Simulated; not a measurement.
# Ca2ZrN3: from a guess to a relaxed structure, part 3 of 3

Aim: relax a trial structure of Ca2ZrN3 and see where it ends.

DFT PBE, scalar-relativistic, plane waves, PAW.

## (6) Changing settings: xc_grid 4

File input.yaml:

```yaml
crystal:
  lattice:
    - [5.8435321846, 0.0, 0.0]
    - [-2.9217660923, 5.0606473197, 0.0]
    - [0.0, 0.0, 3.2451303933]
  atoms:
    - { symbol: Ca, position: [0.3333333333, 0.6666666667, 0.0] }
    - { symbol: Ca, position: [0.6666666667, 0.3333333333, 0.0] }
    - { symbol: Zr, position: [0.0, 0.0, 0.0] }
    - { symbol: "N", position: [0.5, 0.0, 0.5] }
    - { symbol: "N", position: [0.5, 0.5, 0.5] }
    - { symbol: "N", position: [0.0, 0.5, 0.5] }
basis:
  ecutwfc: 420
  xc_grid: 4
kpoints:
  mp_grid: { grid: [6, 6, 12] }
hamiltonian:
  xc: pbe
scf:
  occupations: { method: gaussian, width: 0.1 }
output:
  forces: true
  eigenvalues: true
  stress: true
```

The run is started by

```console
> dft run input.yaml --threads 1 --pin off --max-ram 2560MiB --backend cpu --events-out ev --progress --plain --runs-dir out
```

The program printed, shortened:

```text
Warning: RAYON_NUM_THREADS=1 ignored (pool sized by the plan → 1); use --threads N
[...]
Pseudopotentials: kind: paw
Pseudopotential: Ca, paw, valence charge 10, recommended cutoff 420 eV (normal), Ca.paw
Pseudopotential: Zr, paw, valence charge 12, recommended cutoff 420 eV (normal), Zr.paw
Pseudopotential: N, paw, valence charge 5, recommended cutoff 420 eV (normal), N.paw
Functional definition: PBE
[...]
Crystal: 6 atoms, lattice volume = 95.965 Å³
[...]
  atom   3  Zr     0.00000000     0.00000000     0.00000000
  atom   4  N      0.00000000     0.00000000     0.00000000
  atom   5  N      0.00000000     0.00000000     0.00000000
  atom   6  N      0.00000000    -0.00000000     0.00000000
[...]
--- Stress (GPa, compression-positive) ---
       -0.001486      -0.000000       0.000000
       -0.000000      -0.001486       0.000000
        0.000000       0.000000       0.000815
  P = ⅓ Tr σ = -0.0007 GPa (-0.007 kbar)
--- Band table (eV; the first three rows and the last of 49) ---
[...]
```

It took 5.1 s on 1 thread of Intel Xeon Platinum 8488C (Sapphire Rapids), shared host; peak memory 0.58 GiB.

| run | ending | energy change | pressure (GPa) | gap (eV) | force (eV/Å) | cycles | time |
| --- | --- | --- | --- | --- | --- | --- | --- |
| step 5 | converged | 0 | 0.0 | 0.00 | 0.00 | - | 42 s |
| variant | converged | 0.0 meV/atom | 0.0 | 0.00 | 0.00 | 7 | 5.1 s |

Changing the numerical grids leaves the energy as it was (0.0 meV/atom).

## (7) What came out

What follows sums up all 3 parts. Changes of volume or cell count from the first structure of part 1.

```
                                                              quantity                                                                       value
                                symmetry at the end (tolerance 0.05 Å)                                                space group P6/mmm (No. 191)
                                                     conventional cell  a = 5.844 Å, b = 5.844 Å, c = 3.245 Å, α = 90.00°, β = 90.00°, γ = 120.00°
                                                                volume                                                               15.99 Å³/atom
energy over the elements (uncorrected; H, N, O, F and Cl as molecules)                                                               +0.74 eV/atom
                                                       gap on the mesh                                                                none (metal)
```

In words: The space group P6/mmm (No. 191) is kept, and the volume per atom grows by 5.4 % from the first guess. With a positive formation energy it can't be a ground state. No finished test with a distortion of lower symmetry is shown, so the end may be a saddle point. A spin-polarised run here lost its starting moments, which speaks against magnetism, though one start doesn't rule it out. Other magnetic orders were not searched.
